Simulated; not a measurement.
# Lu2Hf (element-swapped structure): how the settings move a single-point run

Aim: see which settings change the result for Lu2Hf (element-swapped structure), by how much, and at what cost.

Method: reference: DFT PBE, plane waves, PAW, scalar-relativistic, no spin polarisation.

1 further run of the same task is left out (for a known fault of the program).

### Step 1. The system as given

Symmetry: Fd-3m, No. 227, cubic system. Conventional cell: a = 8.202 Å, b = 8.202 Å, c = 8.202 Å, α = 90.00°, β = 90.00°, γ = 90.00°. Hf (site symmetry -43m) is surrounded by 12 Lu at 3.40 Å and 4 Hf at 3.55 Å. Lu (site symmetry -3m) is surrounded by 6 Lu at 2.90 Å.

As a file:

```
CELL_PARAMETERS angstrom
0.00000 4.10086 4.10086
4.10086 0.00000 4.10086
4.10086 4.10086 0.00000
ATOMIC_POSITIONS crystal
Hf 0.00000 0.00000 0.00000
Hf 0.25000 0.25000 0.25000
Lu 0.62500 0.62500 0.62500
Lu 0.12500 0.62500 0.62500
Lu 0.62500 0.62500 0.12500
Lu 0.62500 0.12500 0.62500
```

### Step 2. The reference run

input.yaml

```yaml
crystal:
  lattice:
    - [0.0, 4.100855, 4.100855]
    - [4.100855, 0.0, 4.100855]
    - [4.100855, 4.100855, 0.0]
  atoms:
    - { symbol: Hf, position: [0.0, 0.0, 0.0] }
    - { symbol: Hf, position: [0.25, 0.25, 0.25] }
    - { symbol: Lu, position: [0.625, 0.625, 0.625] }
    - { symbol: Lu, position: [0.125, 0.625, 0.625] }
    - { symbol: Lu, position: [0.625, 0.625, 0.125] }
    - { symbol: Lu, position: [0.625, 0.125, 0.625] }
  symmetry: { tolerance: 0.0003 }
kpoints:
  mp_grid: { grid: [4, 4, 4], shift: [0, 0, 0] }
magnetization:
  spin_polarized: false
scf:
  occupations: { method: fermi_dirac }
hamiltonian:
  pseudopotentials: { kind: paw }
  xc: pbe
basis:
  ecutwfc: 420
output:
  forces: true
  stress: true
  eigenvalues: true
```

Command:

```bash
$ dft run input.yaml --threads 1 --pin off --max-ram 2560MiB --backend cpu --events-out ev --progress --plain --runs-dir out
```

Log (excerpt; [...] marks lines left out):

```text
Warning: RAYON_NUM_THREADS=1 ignored (pool sized by the plan → 1); use --threads N
[...]
Pseudopotentials: kind: paw
Pseudopotential: Hf, paw, valence charge 26, recommended cutoff 420 eV (normal), Hf.paw
Pseudopotential: Lu, paw, valence charge 25, recommended cutoff 420 eV (normal), Lu.paw
Functional definition: PBE
[...]
Crystal: 6 atoms, lattice volume = 137.928 Å³
Basis set: ecut = 420 eV, 2733 PW (Γ), exchange–correlation on 80×80×80 points (8 copies of the dense FFT grid, shifted against one another)
Bands: 92, of which v1, the nominal top of the filled ones, is band 76 counted from 1 (75 counted from 0)
Symmetry: 48 space group operations
Space group: Fd-3m (ITA 227), of the structure as read, at distance tolerance 1.6e-3 Å
k-points: 8 of 64
[...]
SCF iter   1: F=—  HF=-90368.561528 eV  |F-HF|=—  |Δ(HF+E_count)|=         —  Δρ=6.75e-3  dr2=1.53e-1  ethr=1.77e-3  ⟨swp⟩=5.5  Hψ=3136  notcnv=0  defer=3
[...]
SCF iter   9: F=-90368.539464 eV  HF=-90368.539464 eV  |F-HF|=5.44e-9  |Δ(HF+E_count)|=   2.65e-8  Δρ=3.28e-6  dr2=1.37e-8  ethr=6.58e-11  ⟨swp⟩=6.2  Hψ=3605  notcnv=0
[...]
SCF converged after 9 iterations
Free energy (F): -90368.539464 eV
[...]
E sigma→0 (E₀):  -90368.346385 eV
Entropy (-TS):   -0.386158 eV (-64.360 meV/atom)
Fermi energy:    18.125814 eV
[...]
--- Forces (eV/Å), atoms counted from 1 ---
  atom   1  Hf     0.00000000    -0.00000000    -0.00000000
  atom   2  Hf     0.00000000     0.00000000    -0.00000000
  atom   3  Lu     0.00000000    -0.00000000     0.00000000
  atom   4  Lu     0.00000000    -0.00000000    -0.00000000
  atom   5  Lu     0.00000000     0.00000000     0.00000000
  atom   6  Lu     0.00000000    -0.00000000     0.00000000
[...]
--- Stress (GPa, compression-positive) ---
       11.004804       0.000000      -0.000000
       -0.000000      11.004804       0.000000
       -0.000000       0.000000      11.004804
  P = ⅓ Tr σ = 11.0048 GPa (110.048 kbar)
--- Band table (eV; the first three rows and the last of 8) ---
[...]
```

Wall time 9.3 s (1 thread of an Arm CPU, shared host); peak memory 0.51 GiB.

### Step 3. Variant: pseudopotentials.kind nc, dispersion d3bjatm

input.yaml, as its differences from that of step 2:

```diff
@@ -20,4 +20,5 @@
 hamiltonian:
-  pseudopotentials: { kind: paw }
+  pseudopotentials: { kind: nc }
   xc: pbe
+  dispersion: d3bjatm
 basis:
```

Command:

```bash
$ dft run input.yaml --threads 1 --pin off --max-ram 2560MiB --backend cpu --events-out ev --progress --plain --runs-dir out
```

Log:

```text
Warning: basis.ecutwfc = 420 eV is below the records' recommended 1360.569312 eV, and the density's cutoff is lower with it unless basis.ecutrho_ratio is high enough to keep the records' density cutoff: compare with a run at a higher cutoff
Warning: RAYON_NUM_THREADS=1 ignored (pool sized by the plan → 1); use --threads N
Engine: dft, aarch64-unknown-linux-gnu
Pseudopotentials: kind: nc
Pseudopotential: Hf, nc, valence charge 26, recommended cutoff 1143 eV (normal), Hf.nc.paw
Pseudopotential: Lu, nc, valence charge 25, recommended cutoff 1360.569312 eV (normal), Lu.nc.paw (PseudoDojo's, or run here from an input of PseudoDojo's: the run reads no file of this project's for it)
[... 1 set-up line as earlier in the session ...]
  parameter kappa = 0.804
  parameter beta = 0.06672455060314922
  exchange = pbe_x(kappa = kappa, mu = beta*pi^2/3)
  correlation = pbe_c(beta = beta)
Crystal: 6 atoms, lattice volume = 137.928 Å³
Basis set: ecut = 420 eV, 2733 PW (Γ), exchange–correlation on 80×80×80 points (8 copies of the dense FFT grid, shifted against one another)
Bands: 92, of which v1, the nominal top of the filled ones, is band 76 counted from 1 (75 counted from 0)
[... 2 set-up lines as earlier in the session ...]
k-points: 8 of 64
Non-local potential: Hf, projectors of the file, l = 0: 2, l = 1: 2, l = 2: 2, l = 3: 2
Non-local potential: Lu, projectors of the file, l = 0: 2, l = 1: 2, l = 2: 2, l = 3: 2
Initial density: superposition of atomic densities (chi_scale 0.1, normalization cell, long waves kept (reshape's long-wave potential 0.00 eV rms))
Initial wavefunctions: pseudopotential atomic-orbital guess
Functional: x = pbe(κ = 0.804, μ = 0.2195149727645171), c = pbe(β = 0.06672455060314922)
SCF iter   1: F=—  HF=-40339.919259 eV  |F-HF|=—  |Δ(HF+E_count)|=         —  Δρ=2.15e0  dr2=4.80e3  ethr=3.10e-3  ⟨swp⟩=8.6  Hψ=3725  notcnv=0  defer=6
preconditioner: auto → Kerker (q_TF=auto, 2.773 Å⁻¹)  [metal: Δε(μ)=0.268 eV  Ē_g=9.337 eV  σ=0.100 eV  W_gap=0.49  n_scr=58 (ndim 8)  ℏωp=32.2 eV  f_vac=0.000  D(μ)=3.73/eV (n_scr^D=26)]
SCF iter   2: F=—  HF=-39275.760962 eV  |F-HF|=—  |Δ(HF+E_count)|=    1.06e3  Δρ=1.62e0  dr2=5.42e3  ethr=3.10e-3  ⟨swp⟩=26.1  Hψ=12727  notcnv=0  defer=27
SCF iter   3: F=—  HF=-39209.363853 eV  |F-HF|=—  |Δ(HF+E_count)|=    6.64e1  Δρ=1.06e0  dr2=2.01e3  ethr=3.10e-3  ⟨swp⟩=16.2  Hψ=8433  notcnv=0  defer=84
SCF iter   4: F=—  HF=-39021.005270 eV  |F-HF|=—  |Δ(HF+E_count)|=    1.88e2  Δρ=6.91e-1  dr2=1.06e3  ethr=3.10e-3  ⟨swp⟩=24.5  Hψ=7278  notcnv=0  defer=35
SCF iter   5: F=—  HF=-38931.060524 eV  |F-HF|=—  |Δ(HF+E_count)|=    8.99e1  Δρ=2.23e-1  dr2=1.14e2  ethr=3.10e-3  ⟨swp⟩=24.2  Hψ=7609  notcnv=0  defer=7
SCF iter   6: F=—  HF=-38934.160906 eV  |F-HF|=—  |Δ(HF+E_count)|=    3.10e0  Δρ=2.50e-1  dr2=2.10e2  ethr=3.10e-3  ⟨swp⟩=6.0  Hψ=1926  notcnv=0  defer=13
SCF iter   7: F=—  HF=-38931.157993 eV  |F-HF|=—  |Δ(HF+E_count)|=    3.00e0  Δρ=2.14e-1  dr2=1.55e2  ethr=3.10e-3  ⟨swp⟩=4.1  Hψ=908  notcnv=0  defer=2
SCF iter   8: F=—  HF=-38922.825760 eV  |F-HF|=—  |Δ(HF+E_count)|=    8.33e0  Δρ=2.68e-2  dr2=1.64e0  ethr=3.10e-3  ⟨swp⟩=8.5  Hψ=2483  notcnv=0  defer=5
SCF iter   9: F=—  HF=-38922.731431 eV  |F-HF|=—  |Δ(HF+E_count)|=   9.43e-2  Δρ=1.79e-2  dr2=1.23e-1  ethr=1.08e-3  ⟨swp⟩=5.8  Hψ=1528  notcnv=0  defer=2
SCF iter  10: F=—  HF=-38922.912705 eV  |F-HF|=—  |Δ(HF+E_count)|=   1.81e-1  Δρ=4.63e-2  dr2=6.19e0  ethr=8.09e-5  ⟨swp⟩=7.8  Hψ=2717  notcnv=1  defer=7
SCF iter  11: F=—  HF=-38923.055471 eV  |F-HF|=—  |Δ(HF+E_count)|=   1.43e-1  Δρ=6.00e-2  dr2=1.14e1  ethr=8.09e-5  ⟨swp⟩=7.9  Hψ=2412  notcnv=0  defer=6
SCF iter  12: F=—  HF=-38922.757250 eV  |F-HF|=—  |Δ(HF+E_count)|=   2.98e-1  Δρ=1.69e-2  dr2=9.05e-1  ethr=8.09e-5  ⟨swp⟩=5.0  Hψ=1386  notcnv=0
SCF iter  13: F=—  HF=-38922.731492 eV  |F-HF|=—  |Δ(HF+E_count)|=   2.58e-2  Δρ=1.48e-3  dr2=5.34e-3  ethr=8.09e-5  ⟨swp⟩=3.0  Hψ=935  notcnv=0  defer=1
SCF iter  14: F=—  HF=-38922.732953 eV  |F-HF|=—  |Δ(HF+E_count)|=   1.46e-3  Δρ=1.75e-3  dr2=1.08e-2  ethr=3.51e-6  ⟨swp⟩=4.6  Hψ=1469  notcnv=0
SCF iter  15: F=—  HF=-38922.732724 eV  |F-HF|=—  |Δ(HF+E_count)|=   2.29e-4  Δρ=1.09e-3  dr2=1.39e-3  ethr=3.51e-6  ⟨swp⟩=1.2  Hψ=753  notcnv=0
SCF iter  16: F=—  HF=-38922.732643 eV  |F-HF|=—  |Δ(HF+E_count)|=   8.09e-5  Δρ=1.06e-4  dr2=2.06e-5  ethr=9.14e-7  ⟨swp⟩=2.1  Hψ=858  notcnv=0
SCF iter  17: F=—  HF=-38922.843665 eV  |F-HF|=—  |Δ(HF+E_count)|=   1.11e-1  Δρ=1.46e-3  dr2=6.12e-3  ethr=1.36e-8  ⟨swp⟩=8.0  Hψ=3086  notcnv=0
SCF iter  18: F=—  HF=-38922.843597 eV  |F-HF|=—  |Δ(HF+E_count)|=   6.79e-5  Δρ=1.21e-3  dr2=4.29e-3  ethr=1.36e-8  ⟨swp⟩=3.1  Hψ=1285  notcnv=0
SCF iter  19: F=—  HF=-38922.843512 eV  |F-HF|=—  |Δ(HF+E_count)|=   8.48e-5  Δρ=7.78e-4  dr2=1.75e-3  ethr=1.36e-8  ⟨swp⟩=4.9  Hψ=1647  notcnv=0
SCF iter  20: F=—  HF=-38922.843451 eV  |F-HF|=—  |Δ(HF+E_count)|=   6.18e-5  Δρ=5.85e-5  dr2=8.03e-6  ethr=1.36e-8  ⟨swp⟩=5.6  Hψ=2009  notcnv=0
SCF iter  21: F=—  HF=-38922.843461 eV  |F-HF|=—  |Δ(HF+E_count)|=   1.04e-5  Δρ=3.20e-4  dr2=2.95e-4  ethr=5.28e-9  ⟨swp⟩=4.2  Hψ=1538  notcnv=0  recentre
SCF iter  22: F=—  HF=-38922.843460 eV  |F-HF|=—  |Δ(HF+E_count)|=   1.24e-6  Δρ=3.01e-4  dr2=2.61e-4  ethr=5.28e-9  ⟨swp⟩=1.0  Hψ=736  notcnv=0
SCF iter  23: F=—  HF=-38922.843452 eV  |F-HF|=—  |Δ(HF+E_count)|=   8.15e-6  Δρ=1.06e-4  dr2=3.31e-5  ethr=5.28e-9  ⟨swp⟩=5.2  Hψ=1727  notcnv=0
SCF iter  24: F=—  HF=-38922.843451 eV  |F-HF|=—  |Δ(HF+E_count)|=   4.35e-7  Δρ=8.21e-5  dr2=1.98e-5  ethr=5.28e-9  ⟨swp⟩=1.1  Hψ=738  notcnv=0
SCF iter  25: F=—  HF=-38922.843451 eV  |F-HF|=—  |Δ(HF+E_count)|=   6.94e-7  Δρ=1.05e-5  dr2=3.60e-7  ethr=5.28e-9  ⟨swp⟩=1.9  Hψ=813  notcnv=0
SCF iter  26: F=-38922.843451 eV  HF=-38922.843451 eV  |F-HF|=2.01e-8  |Δ(HF+E_count)|=   2.56e-7  Δρ=2.57e-6  dr2=2.14e-8  ethr=6.58e-11  ⟨swp⟩=16.5  Hψ=4941  notcnv=0
SCF 1 converged in 26 iterations: F = -38922.843451 eV  dr2 = 2.14e-8
SCF converged after 26 iterations
Free energy (F): -38922.843451 eV
Harris-Foulkes:  -38922.843451 eV  (|F-HF|=2.01e-8)
Internal energy: -38921.950260 eV  (E = F + TS)
E sigma→0 (E₀):  -38922.396855 eV
Entropy (-TS):   -0.893191 eV (-148.865 meV/atom)
Fermi energy:    18.964588 eV
--- Per-component energies (eV) ---
  E_band       = -246.196934
  E_kinetic    = 14083.186996
  E_local      = -28664.541037  (includes V_loc(G=0)·N_el)
  E_nonlocal   = -154.626385
  E_hartree    = 9302.622420
  E_xc         = -5582.704632
  E_vxc        = -4115.462813  (∫ρ·V_xc dr)
  E_ewald      = -27903.416291
  E_disp       = -2.471330  (pairwise vdW)
  E_smearing   = -0.893191  (= −TS)
  E_closure    = 0.000000  (closes the sum)
  Σ components = -38922.843451   (vs F -38922.843451, Δ=0.00e0)
--- Forces (eV/Å), atoms counted from 1 ---
  atom   1  Hf    -0.00000000     0.00000000     0.00000000
  atom   2  Hf     0.00000000     0.00000000    -0.00000000
  atom   3  Lu     0.00000000    -0.00000000    -0.00000000
  atom   4  Lu     0.00000000    -0.00000000     0.00000000
  atom   5  Lu     0.00000000    -0.00000000     0.00000000
  atom   6  Lu     0.00000000     0.00000000     0.00000000
  max |Σ_I F_I| component: 1.85e-17 eV/Å
--- Stress (GPa, compression-positive) ---
       71.647105      -0.000000      -0.000000
        0.000000      71.647105      -0.000000
        0.000000       0.000000      71.647105
  P = ⅓ Tr σ = 71.6471 GPa (716.471 kbar)
--- Band table (eV; the first three rows and the last of 8) ---
  k-point 0: bands = ["-70.3956", "-70.3956", "-70.3956", "-70.3945", "-58.0065", "-57.9854", "-32.9844", "-32.7730", "-32.7730", "-32.7730", "-32.7265", "-32.7265", "-32.5862", "-32.5862", "-32.5862", "-32.5799", "-32.5799", "-32.5799", "-21.9197", "-21.9197", "-21.9197", "-21.8955", "-21.8955", "-21.8955", "11.0364", "12.0285", "12.0285", "12.0285", "12.4083", "12.4083", "12.9012", "12.9644", "12.9644", "12.9644", "13.2056", "13.5281", "13.5281", "13.5281", "13.9456", "13.9456", "13.9456", "14.0552", "14.0552", "14.0552", "14.0736", "14.0736", "14.0736", "14.4087", "14.4087", "14.6214", "14.6214", "14.6214", "14.6660", "14.6660", "14.6660", "15.1444", "15.1444", "15.1444", "15.4140", "15.6973", "15.6973", "15.6973", "15.9726", "15.9726", "16.4206", "16.8096", "16.8096", "16.8096", "17.3415", "17.8649", "17.8649", "17.8649", "18.1350", "18.1350", "18.4955", "18.4955", "18.4955", "19.0052", "19.0052", "19.0052", "19.0543", "19.0543", "19.0543", "19.2877", "19.3067", "19.3067", "19.3067", "19.5681", "19.5681", "19.5681", "19.9822", "19.9822"]
  k-point 1: bands = ["-70.3605", "-70.3187", "-70.3187", "-70.3166", "-57.9649", "-57.9262", "-32.9278", "-32.7518", "-32.7518", "-32.7444", "-32.6934", "-32.6934", "-32.6181", "-32.5964", "-32.5964", "-32.5767", "-32.5767", "-32.5767", "-21.9157", "-21.9157", "-21.9109", "-21.8826", "-21.8826", "-21.8821", "11.3179", "12.1407", "12.2207", "12.2207", "12.5877", "12.5877", "12.9251", "13.1177", "13.1177", "13.5680", "13.6990", "14.0222", "14.0300", "14.0300", "14.1399", "14.1399", "14.1779", "14.3143", "14.3144", "14.3144", "14.4462", "14.5209", "14.5209", "14.6655", "14.6655", "14.8608", "14.8608", "14.9747", "14.9959", "14.9959", "15.0536", "15.0928", "15.0928", "15.7036", "16.3995", "16.8996", "16.9796", "16.9796", "17.3789", "17.6812", "17.7003", "17.7003", "17.9093", "18.0012", "18.0012", "18.4351", "18.4351", "18.5974", "18.5974", "18.6633", "18.6649", "18.9100", "18.9100", "18.9174", "19.0764", "19.0764", "19.1440", "19.1440", "19.4177", "19.6541", "19.7510", "19.7510", "20.0473", "20.1229", "20.1229", "20.1828", "20.1828", "20.4242"]
  k-point 2: bands = ["-70.3207", "-70.3192", "-70.3192", "-70.3086", "-57.9912", "-57.8817", "-32.8930", "-32.7433", "-32.7433", "-32.7189", "-32.6623", "-32.6512", "-32.6512", "-32.6486", "-32.6486", "-32.5781", "-32.5763", "-32.5763", "-21.9253", "-21.9253", "-21.8944", "-21.8936", "-21.8731", "-21.8731", "11.5903", "12.3288", "12.3288", "12.4522", "12.9024", "13.1232", "13.1232", "13.2102", "13.2133", "13.2133", "13.2447", "13.4110", "13.5429", "13.5429", "13.6737", "13.6737", "13.9249", "13.9249", "14.2144", "14.3921", "14.3921", "14.4324", "14.4324", "14.6821", "14.6821", "15.0141", "15.1231", "15.2120", "15.2223", "15.3572", "15.3572", "15.3636", "15.5337", "15.5337", "15.7006", "15.9321", "16.2326", "16.2326", "16.8732", "18.3152", "18.4590", "18.4590", "18.5669", "18.7380", "18.7380", "18.8337", "18.8337", "18.9287", "18.9287", "19.0730", "19.0955", "19.2849", "19.3015", "19.3719", "19.4688", "19.4688", "19.5556", "19.5556", "19.5785", "19.5785", "19.5915", "19.8579", "19.8579", "19.8840", "19.9424", "20.0313", "20.0313", "20.3501"]
  k-point 7: bands = ["-70.3793", "-70.3793", "-70.3472", "-70.3472", "-57.9693", "-57.9693", "-32.8267", "-32.8267", "-32.7147", "-32.7147", "-32.6696", "-32.6696", "-32.6676", "-32.6676", "-32.6116", "-32.6116", "-32.6113", "-32.6113", "-21.9213", "-21.9213", "-21.9042", "-21.9042", "-21.8860", "-21.8860", "12.3522", "12.3522", "12.4910", "12.4910", "12.9502", "12.9502", "13.0720", "13.0720", "13.4050", "13.4050", "13.4621", "13.4621", "13.6332", "13.6332", "13.6770", "13.6770", "13.7803", "13.7803", "14.1091", "14.1091", "14.2200", "14.2200", "14.3096", "14.3096", "14.3692", "14.3692", "14.4949", "14.4949", "14.8236", "14.8236", "14.9047", "14.9047", "15.2960", "15.2960", "16.0950", "16.0950", "16.1744", "16.1744", "17.5223", "17.5223", "17.6097", "17.6097", "17.8659", "17.8659", "17.9619", "17.9619", "18.0950", "18.0950", "18.3281", "18.3281", "18.5931", "18.5931", "18.6715", "18.6715", "18.8570", "18.8570", "18.8610", "18.8610", "19.2257", "19.2257", "19.2972", "19.2972", "19.4598", "19.4598", "19.6325", "19.6325", "19.7589", "19.7589"]
```

It took 26 s on 1 thread of an Arm CPU, shared host; peak memory 0.41 GiB.

After a change of potentials the difference of the totals has no physical meaning; the pressure goes from 11.0 to 71.6 GPa. The dispersion term changed too. The cutoff is far under what these potentials recommend, so these values carry a basis error that can be large. Cost: 26 SCF cycles against 9, 26 s against 9.3 s.

(Continued in part 2 of 2.)
